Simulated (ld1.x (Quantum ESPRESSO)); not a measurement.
# Pseudopotential generation for Nd: PAW, PBEsol

Task: generate the file, and judge it by its errors in other configurations, its logarithmic derivatives, its ghosts and its cutoff.

Program: ld1.x (Quantum ESPRESSO) 7.5. Reference atom: PBEsol, scalar-relativistic, spherical and spin-unpolarised. All values are calculated.

## Step 1: Settings

The settings as typed:

```
element                 : neodymium (Nd, Z = 60)
type                    : PAW
frozen core             : [Kr] 4d10
valence charge          : 14
reference configuration : 4f3 5s2 5p6 5d1 6s2 6p0
partial waves           : 5s (bound): rcut 1.85, rcutus 2.25 bohr; 6s (bound): rcut 1.85, rcutus 2.25 bohr; 5p (bound): rcut 2.20, rcutus 2.40 bohr; 6p (bound, empty): rcut 2.20, rcutus 2.40 bohr; 5d (bound): rcut 3.40, rcutus 3.90 bohr; 5d channel at 4.05 Ry: rcut 3.40, rcutus 3.90 bohr; 4f (bound): rcut 1.00, rcutus 1.30 bohr; 4f channel at -0.15 Ry: rcut 1.00, rcutus 1.30 bohr
local potential         : all-electron potential smoothed inside 3.50 bohr (lloc = -1)
core correction         : Bessel-smoothed model core inside 0.80 bohr
augmentation charge     : PSQ, inside the norm-conserving radii
```

An earlier all-electron run gives the scale for the radii.

All-electron outer shells of the reference configuration (PBEsol, scalar-relativistic, ld1.x):

| shell | level (eV) | outermost node (bohr) | outermost maximum (bohr) |
| --- | --- | --- | --- |
| 4p | -232.46 | 0.32 | 0.59 |
| 4d | -123.03 | 0.29 | 0.62 |
| 5s | -43.72 | 0.72 | 1.31 |
| 5p | -24.68 | 0.77 | 1.46 |
| 4f | -6.94 | – | 0.65 |
| 6s | -3.89 | 1.74 | 3.60 |
| 5d | -2.94 | 0.87 | 2.08 |
| 6p | -1.33 | 2.07 | 4.74 |

## Step 2: Generation

The input, Nd.in:

```
 &input
   title='Nd', zed=60., rel=1, dft='PBESOL', iswitch=3,
   config='[Xe] 4f3 5d1 6s2 6p0',
   nld=4, rlderiv=4.25, eminld=-5.0, emaxld=5.0, deld=0.02
 /
 &inputp
   pseudotype=3, lpaw=.true., tm=.true., lloc=-1, rcloc=3.50,
   nlcc=.true., new_core_ps=.true., rcore=0.80,
   which_augfun='PSQ', rmatch_augfun_nc=.true.,
   file_pseudopw='Nd.UPF', file_wfcaegen='ae.wfc', file_wfcncgen='nc.wfc', file_beta='beta', file_chi='chi', file_wfcusgen='us.wfc'
 /
8
5S  1  0   2.00   0.00  1.85  2.25  0.0
6S  2  0   2.00   0.00  1.85  2.25  0.0
5P  2  1   6.00   0.00  2.20  2.40  0.0
6P  3  1   0.00   0.00  2.20  2.40  0.0
5D  3  2   1.00   0.00  3.40  3.90  0.0
5D  3  2   0.00   4.05  3.40  3.90  0.0
4F  4  3   3.00   0.00  1.00  1.30  0.0
4F  4  3   0.00  -0.15  1.00  1.30  0.0
 &test
   configts(1)='4f3 5s2 5p6 5d1 6s2 6p0'
 /
```

On the command line:

```bash
$ ld1.x < Nd.in > Nd.out
```

What the program wrote to Nd.out (without the banner and most projector matrices):

```text
     Program LD1 v.7.5
     --------------------------- All-electron run ----------------------------

     Nd
     scalar relativistic calculation

     atomic number is 60.00
     dft =PBESOL   lsd =0 sic =0 latt =0  beta=0.20 tr2=1.0E-14
     Exchange-correlation= PBESOL
                           (   1   4  10   8   0   0   0)
     mesh =1257 r(mesh) = 100.04854 a.u. xmin = -7.00 dx = 0.01250
     1 Ry =  13.60569312 eV, c = 137.03599908

     n l     nl                  e(Ry)          e(Ha)          e(eV)
     1 0     1S 1( 2.00)     -3189.1466     -1594.5733    -43390.5496
     2 0     2S 1( 2.00)      -516.2535      -258.1267     -7023.9865
     2 1     2P 1( 6.00)      -461.5952      -230.7976     -6280.3232
     3 0     3S 1( 2.00)      -112.4279       -56.2140     -1529.6597
     3 1     3P 1( 6.00)       -95.1936       -47.5968     -1295.1752
     4 0     4S 1( 2.00)       -22.7424       -11.3712      -309.4258
     4 1     4P 1( 6.00)       -17.0856        -8.5428      -232.4610
     3 2     3D 1(10.00)       -71.2705       -35.6353      -969.6850
     5 0     5S 1( 2.00)        -3.2136        -1.6068       -43.7238
     5 1     5P 1( 6.00)        -1.8137        -0.9069       -24.6769
     4 2     4D 1(10.00)        -9.0424        -4.5212      -123.0282
     4 3     4F 1( 3.00)        -0.5103        -0.2552        -6.9431
     5 2     5D 1( 1.00)        -0.2162        -0.1081        -2.9416
     6 0     6S 1( 2.00)        -0.2862        -0.1431        -3.8938
     6 1     6P 1( 0.00)        -0.0975        -0.0487        -1.3263

     final scf error:  4.1E-15 reached in  34 iterations

     Etot =  -19240.804047 Ry,   -9620.402024 Ha, -261784.475306 eV

     Ekin =   20478.181683 Ry,   10239.090842 Ha,  278619.855696 eV
     Encl =  -46713.953908 Ry,  -23356.976954 Ha, -635575.721434 eV
     Eh   =    7431.496892 Ry,    3715.748446 Ha,  101110.666163 eV
     Exc  =    -436.528715 Ry,    -218.264357 Ha,   -5939.275732 eV

     normalization and overlap integrals

     s(1S/1S) =  1.000000  <r> =   0.0236  <r2> =    0.0008  r(max) =   0.0151
     s(2S/2S) =  1.000000  <r> =   0.1010  <r2> =    0.0120  r(max) =   0.0857
     s(2P/2P) =  1.000000  <r> =   0.0888  <r2> =    0.0096  r(max) =   0.0693
     s(3S/3S) =  1.000000  <r> =   0.2665  <r2> =    0.0811  r(max) =   0.2449
     s(3P/3P) =  1.000000  <r> =   0.2646  <r2> =    0.0811  r(max) =   0.2389
     s(4S/4S) =  1.000000  <r> =   0.6065  <r2> =    0.4150  r(max) =   0.5659
     s(4P/4P) =  1.000000  <r> =   0.6418  <r2> =    0.4683  r(max) =   0.5875
     s(3D/3D) =  1.000000  <r> =   0.2418  <r2> =    0.0689  r(max) =   0.1956
     s(5S/5S) =  1.000000  <r> =   1.4474  <r2> =    2.3547  r(max) =   1.3076
     s(5P/5P) =  1.000000  <r> =   1.6838  <r2> =    3.2175  r(max) =   1.4632
     s(4D/4D) =  1.000000  <r> =   0.7034  <r2> =    0.5738  r(max) =   0.6176
     s(4F/4F) =  1.000000  <r> =   0.9998  <r2> =    1.3206  r(max) =   0.6493
     s(5D/5D) =  1.000000  <r> =   2.8874  <r2> =   10.1564  r(max) =   2.0764
     s(6S/6S) =  1.000000  <r> =   4.1946  <r2> =   19.9304  r(max) =   3.5990
     s(6P/6P) =  1.000000  <r> =   5.7471  <r2> =   37.9900  r(max) =   4.7382

     ------------------------ End of All-electron run ------------------------

     --------------------- Generating PAW atomic setup --------------------

      Generating local potential from pseudized AE potential:
      Matching radius rcloc =   3.5000

      Local pseudo, rcloc= 3.510 Estimated cut-off energy=     1.96 Ry

      Computing core charge for nlcc:

       r > 0.80 : true rho core
      Core charge pseudized with two Bessel functions
      Integrated core pseudo-charge :  27.06
      Wfc-us  5S rcutus= 2.238  Estimated cut-off energy=    10.94 Ry
      Wfc-us  6S rcutus= 2.238  Estimated cut-off energy=    21.80 Ry
      Wfc-us  5P rcutus= 2.412  Estimated cut-off energy=    14.45 Ry
      Wfc-us  6P rcutus= 2.412  Estimated cut-off energy=    25.70 Ry
      Wfc-us  5D rcutus= 3.879  Estimated cut-off energy=     7.76 Ry
      Wfc-us  5D rcutus= 3.879  Estimated cut-off energy=    13.63 Ry
      Wfc-us  4F rcutus= 1.291  Estimated cut-off energy=    94.55 Ry
      Wfc-us  4F rcutus= 1.291  Estimated cut-off energy=    97.17 Ry

     Required augmentation: PSQ   radius:    3.900000

     Q pseudized with Bessel functions
     Expected ecutrho=     594.5080 due to l1=  2   l2=  3

     Estimated PAW energy = -529.739897 Ryd

     The PAW screened D coefficients
    -1.28445    -0.14849     0.00000     0.00000     0.00000     0.00000
     0.00000     0.00000
    -0.14849    -0.15792     0.00000     0.00000     0.00000     0.00000
     0.00000     0.00000
     0.00000     0.00000    -1.86784    -0.43651     0.00000     0.00000
     0.00000     0.00000
     0.00000     0.00000    -0.43651    -0.19987     0.00000     0.00000
     0.00000     0.00000
     0.00000     0.00000     0.00000     0.00000    -0.30968     0.10948
     0.00000     0.00000
     0.00000     0.00000     0.00000     0.00000     0.10948     0.51581
     0.00000     0.00000
     0.00000     0.00000     0.00000     0.00000     0.00000     0.00000
    -7.32603    -3.96617
     0.00000     0.00000     0.00000     0.00000     0.00000     0.00000
    -3.96617    -2.19695

     The PAW descreened D coefficients (US)
    -3.18879    -1.06402     0.00000     0.00000     0.00000     0.00000
     0.00000     0.00000
    -1.06402    -0.59918     0.00000     0.00000     0.00000     0.00000
     0.00000     0.00000
     0.00000     0.00000    -1.96161    -0.77423     0.00000     0.00000
     0.00000     0.00000
     0.00000     0.00000    -0.77423    -0.33204     0.00000     0.00000
     0.00000     0.00000
     0.00000     0.00000     0.00000     0.00000     0.27389     0.57802
     0.00000     0.00000
     0.00000     0.00000     0.00000     0.00000     0.57802    -1.09276
     0.00000     0.00000
     0.00000     0.00000     0.00000     0.00000     0.00000     0.00000
    -6.38675    -3.41373
     0.00000     0.00000     0.00000     0.00000     0.00000     0.00000
    -3.41373    -1.87204

     ------------------- End of pseudopotential generation -------------------

     [... the all-electron block is printed once more ...]


     Computing logarithmic derivative in   4.26066
     Computing logarithmic derivative in   4.26066
     Computing the partial wave expansion
     R is outside the sphere for l=    0 j= 0.00
     R is outside the sphere for l=    0 j= 0.00
     R is outside the sphere for l=    1 j= 0.00
     R is outside the sphere for l=    1 j= 0.00
     R is outside the sphere for l=    2 j= 0.00
     R is outside the sphere for l=    2 j= 0.00
     R is outside the sphere for l=    3 j= 0.00
     R is outside the sphere for l=    3 j= 0.00

     ---------------------- Testing the pseudopotential ----------------------

     Nd
     scalar relativistic calculation

     atomic number is 60.00   valence charge is 14.00
     dft = SLA  PW   PSX  PSC   lsd =0 sic =0 latt =0  beta=0.20 tr2=1.0E-14
     mesh =1257 r(mesh) = 100.04854 xmin = -7.00 dx = 0.01250

     n l     nl             e AE (Ry)        e PS (Ry)    De AE-PS (Ry)
     4 3     4F   1( 3.00)       -0.51031       -0.51026       -0.00005
     1 0     5S   1( 2.00)       -3.21364       -3.21361       -0.00003
     2 1     5P   1( 6.00)       -1.81372       -1.81370       -0.00002
     3 2     5D   1( 1.00)       -0.21620       -0.21619       -0.00001
     2 0     6S   1( 2.00)       -0.28619       -0.28619       -0.00000
     3 1     6P   1( 0.00)       -0.09748       -0.09748       -0.00000

     eps = 7.3E-15  iter =  7

     Etot =  -19240.804047 Ry,   -9620.402024 Ha, -261784.475306 eV
     Etotps =  -529.739901 Ry,    -264.869950 Ha,   -7207.478525 eV

     Ekin =     215.082339 Ry,     107.541169 Ha,    2926.344295 eV
     Encl =    -406.312344 Ry,    -203.156172 Ha,   -5528.161063 eV
     Ehrt =      98.018934 Ry,      49.009467 Ha,    1333.615542 eV
     Ecxc =    -436.528830 Ry,    -218.264415 Ha,   -5939.277299 eV
     (Ecc =     -92.519131 Ry,     -46.259565 Ha,   -1258.786901 eV)

     ---------------------- End of pseudopotential test ----------------------
```

Run time: 1.6 s. Hardware: 1 thread of Neoverse-V1, shared host. This counts the later configuration tests of the new file too.

Partial waves on a coarse radial grid (AE all-electron, PS pseudo):

```
r (bohr)   4f AE   4f PS    6s AE    6s PS
   0.195  0.2691  0.0095  -0.1121  -0.1946
   0.390  0.7815  0.1196   0.1235  -0.3557
   0.585  0.9929  0.4020   0.1121  -0.4581
   0.780  0.9735  0.7089  -0.0852  -0.4900
   0.975  0.8647  0.8208  -0.2281  -0.4547
   1.170  0.7375  0.7378  -0.2613  -0.3672
   1.365  0.6176  0.6176  -0.2088  -0.2480
   1.560  0.5125  0.5125  -0.1079  -0.1168
   1.755  0.4236  0.4236   0.0118   0.0123
   1.950  0.3495  0.3495   0.1307   0.1317
   2.145  0.2885  0.2885   0.2382   0.2383
   2.340  0.2386  0.2386   0.3295   0.3295
   2.535  0.1978  0.1978   0.4033   0.4033
   2.730  0.1645  0.1645   0.4603   0.4603
   2.925  0.1374  0.1374   0.5023   0.5023
   3.120  0.1151  0.1151   0.5311   0.5311
   3.315  0.0968  0.0968   0.5486   0.5486
   3.510  0.0817  0.0817   0.5565   0.5565
   3.705  0.0691  0.0691   0.5564   0.5564
   3.900  0.0586  0.0586   0.5497   0.5497
   4.095  0.0498  0.0498   0.5376   0.5376
   4.290  0.0424  0.0424   0.5214   0.5214
   4.485  0.0362  0.0362   0.5018   0.5018
   4.680  0.0309  0.0309   0.4799   0.4799
   4.875  0.0264  0.0264   0.4562   0.4562
   5.070  0.0225  0.0225   0.4315   0.4315
```

## Step 3: Testing the new file in other configurations

The input, Nd.test.in:

```
 &input
   title='Nd', zed=60., rel=1, dft='PBESOL', iswitch=2,
   config='[Xe] 4f3 5d1 6s2 6p0'
 /
 &test
   file_pseudo='Nd.UPF', nconf=8,
   configts(1)='4f3 5s2 5p6 5d1 6s2 6p0',
   configts(2)='4f4 5s2 5p6 5d0 6s2 6p0',
   configts(3)='4f4 5s2 5p6 5d0 6s1 6p0',
   configts(4)='4f4 5s2 5p6 5d0 6s0 6p0',
   configts(5)='4f4 5s2 5p6 5d0 6s1 6p1',
   configts(6)='4f4 5s2 5p6 5d1 6s1 6p0',
   configts(7)='4f4 5s2 5p6 5d0 6s0 6p2',
   configts(8)='4f3 5s2 5p6 5d0 6s0 6p0'
 /
```

On the command line:

```bash
$ ld1.x < Nd.test.in > Nd.test.out
```

Nd.test.out, the pseudopotential blocks:

```text
     ---------------------- Testing the pseudopotential ----------------------

     Nd
     scalar relativistic calculation

     atomic number is 60.00   valence charge is 14.00
     dft =SLA  PW   PSX  PSC   lsd =0 sic =0 latt =0  beta=0.20 tr2=1.0E-14
     mesh =1257 r(mesh) = 100.04854 xmin = -7.00 dx = 0.01250

     n l     nl             e AE (Ry)        e PS (Ry)    De AE-PS (Ry)
     4 3     4F   1( 3.00)       -0.51031       -0.51026       -0.00005
     1 0     5S   1( 2.00)       -3.21364       -3.21361       -0.00003
     2 1     5P   1( 6.00)       -1.81372       -1.81370       -0.00002
     3 2     5D   1( 1.00)       -0.21620       -0.21619       -0.00001
     2 0     6S   1( 2.00)       -0.28619       -0.28619       -0.00000
     3 1     6P   1( 0.00)       -0.09748       -0.09748       -0.00000

     eps = 7.1E-15  iter =  7

     Etot =  -19240.804047 Ry,   -9620.402024 Ha, -261784.475306 eV
     Etotps =  -529.739901 Ry,    -264.869950 Ha,   -7207.478525 eV

     Ekin =     215.082339 Ry,     107.541169 Ha,    2926.344294 eV
     Encl =    -406.312344 Ry,    -203.156172 Ha,   -5528.161062 eV
     Ehrt =      98.018934 Ry,      49.009467 Ha,    1333.615542 eV
     Ecxc =    -436.528830 Ry,    -218.264415 Ha,   -5939.277299 eV
     (Ecc =     -92.519131 Ry,     -46.259565 Ha,   -1258.786901 eV)

     ---------------------- End of pseudopotential test ----------------------
```

7 tests gave no usable energy difference (4f4 5s2 5p6 5d0 6s2 6p0; 4f4 5s2 5p6 5d0 6s1 6p0; 4f4 5s2 5p6 5d0 6s0 6p0; 4f4 5s2 5p6 5d0 6s1 6p1; others); the test run stopped with "negative rho".

## Step 4: Scattering by logarithmic derivatives

Taken from the files of the generation run. The phase is arctan(r·u′/u) with u = r·R, unwrapped, with energies in Ry. A pole is an energy at which the radial function vanishes at the test radius. The pseudo phase is shifted by a multiple of π to meet the all-electron one at the reference energy. Levels narrower than the energy grid can be missing from the poles. The last column is the largest difference on the grid between −1 and +1 Ry.

| channel | radius (bohr) | reference (Ry) | poles AE | poles PS | window around the reference with phases within 0.05 rad (Ry) | largest difference near zero (rad) |
| --- | --- | --- | --- | --- | --- | --- |
| s | 4.26 | -0.29 | -3.21, 0.38, 3.73 | -3.21, 0.38, 3.63 | below 1.7 | 0.001 |
| p | 4.26 | -0.10 | -1.80, 1.02, 4.57 | -1.80, 1.02, 4.66 | below 2.4 | 0.001 |
| d | 4.26 | -0.22 | -0.05, 2.26 | -0.03, 2.73 | -0.3 to 0.1 | 1.470 |
| f | 4.26 | -0.51 | -0.51, 1.55, 4.20 | -0.51, 1.58, 4.68 | below 2.2 | 0.010 |

Phases (rad) along the scan:

```
E (Ry)    d AE    d PS    p AE    p PS
 -5.00   1.465   1.465   1.462   1.462
 -4.48   1.459   1.459   1.455   1.455
 -3.96   1.451   1.452   1.447   1.447
 -3.44   1.442   1.444   1.437   1.437
 -2.92   1.431   1.433   1.423   1.423
 -2.40   1.415   1.419   1.403   1.403
 -1.88   1.393   1.399   1.326   1.326
 -1.36   1.358   1.367  -1.790  -1.790
 -0.84   1.280   1.298  -1.876  -1.876
 -0.32   0.388   0.448  -2.165  -2.165
  0.20  -1.768  -1.706  -4.102  -4.102
  0.72  -2.305  -1.891  -4.627  -4.626
  1.24  -4.298  -2.471  -4.760  -4.760
  1.76  -4.613  -4.264  -4.874  -4.871
  2.28  -4.716  -4.601  -5.168  -5.146
  2.80  -4.793  -4.728  -7.212  -7.135
  3.32  -4.909  -4.861  -7.681  -7.667
  3.84  -5.489  -5.453  -7.784  -7.777
  4.36  -7.515  -7.498  -7.837  -7.830
  4.88  -7.732  -7.710  -7.877  -7.870
```

## Step 5: Plane-wave convergence, by spherical Bessel functions

This step uses the generator's waves and projectors in a separate script. Basis: spherical Bessel functions vanishing at 20 bohr, q² up to the cutoff; potential fixed at the reference.

All-electron valence levels (Ry): 5s -3.2136, 6s -0.2862, 5p -1.8137, 6p -0.0975, 5d -0.2162, 4f -0.5103. The lowest levels of each channel (Ry) by cutoff; the last column sums, over occupied levels, occupation times the distance from the level at 400 Ry. A positive value at high cutoff is not a bound level.

| cutoff (Ry) | s #1 | s #2 | p #1 | p #2 | d #1 | f #1 | Σ f·Δε (mRy) |
| --- | --- | --- | --- | --- | --- | --- | --- |
| 8 | -3.2030 | -0.2721 | -1.7799 | -0.0829 | -0.2161 | 0.0945 | 2067.1 |
| 18 | -3.2135 | -0.2860 | -1.8134 | -0.0968 | -0.2162 | 0.0945 | 1817.3 |
| 40 | -3.2136 | -0.2862 | -1.8137 | -0.0974 | -0.2162 | 0.0927 | 1809.1 |
| 60 | -3.2136 | -0.2862 | -1.8137 | -0.0974 | -0.2162 | -0.4385 | 215.4 |
| 80 | -3.2136 | -0.2862 | -1.8137 | -0.0974 | -0.2162 | -0.5078 | 7.8 |
| 110 | -3.2136 | -0.2862 | -1.8137 | -0.0974 | -0.2162 | -0.5093 | 3.1 |
| 140 | -3.2136 | -0.2862 | -1.8137 | -0.0974 | -0.2162 | -0.5101 | 0.6 |
| 180 | -3.2136 | -0.2862 | -1.8137 | -0.0974 | -0.2162 | -0.5102 | 0.3 |
| 400 | -3.2136 | -0.2862 | -1.8137 | -0.0974 | -0.2162 | -0.5103 | 0.0 |

The sum stays within 10 mRy from 80 Ry and within 1 mRy from 140 Ry. The sum leaves out empty levels, which can need more. Ghost test: no level below the all-electron spectrum of its channel (s, p, d, f tested).

## Step 6: What came out

```
                                                quantity                        value
               cutoffs for 10 and 1 mRy, occupied levels             80 Ry and 140 Ry
                                            bound ghosts                   none found
                                     configuration tests  no usable energy difference
largest phase difference near zero energy, channels read                    1.470 rad
         lowest eigenvalue of the overlap (Bessel basis)                    0.177 (p)
               density cutoff estimated by the generator                       595 Ry
```

What this shows: The test run broke off, so later configurations gave nothing; no test gave an energy difference. The potential is hard: the looser tolerance needs 80 Ry. The slowest occupied level is 4f: taken alone it needs 120 Ry to come within 1 mRy, against 18 Ry for 6s. It is free of bound ghosts as far as tested. Of the channels read, d scatters worst near zero energy, by up to 1.47 rad. All of this concerns the isolated atom, not yet a solid.
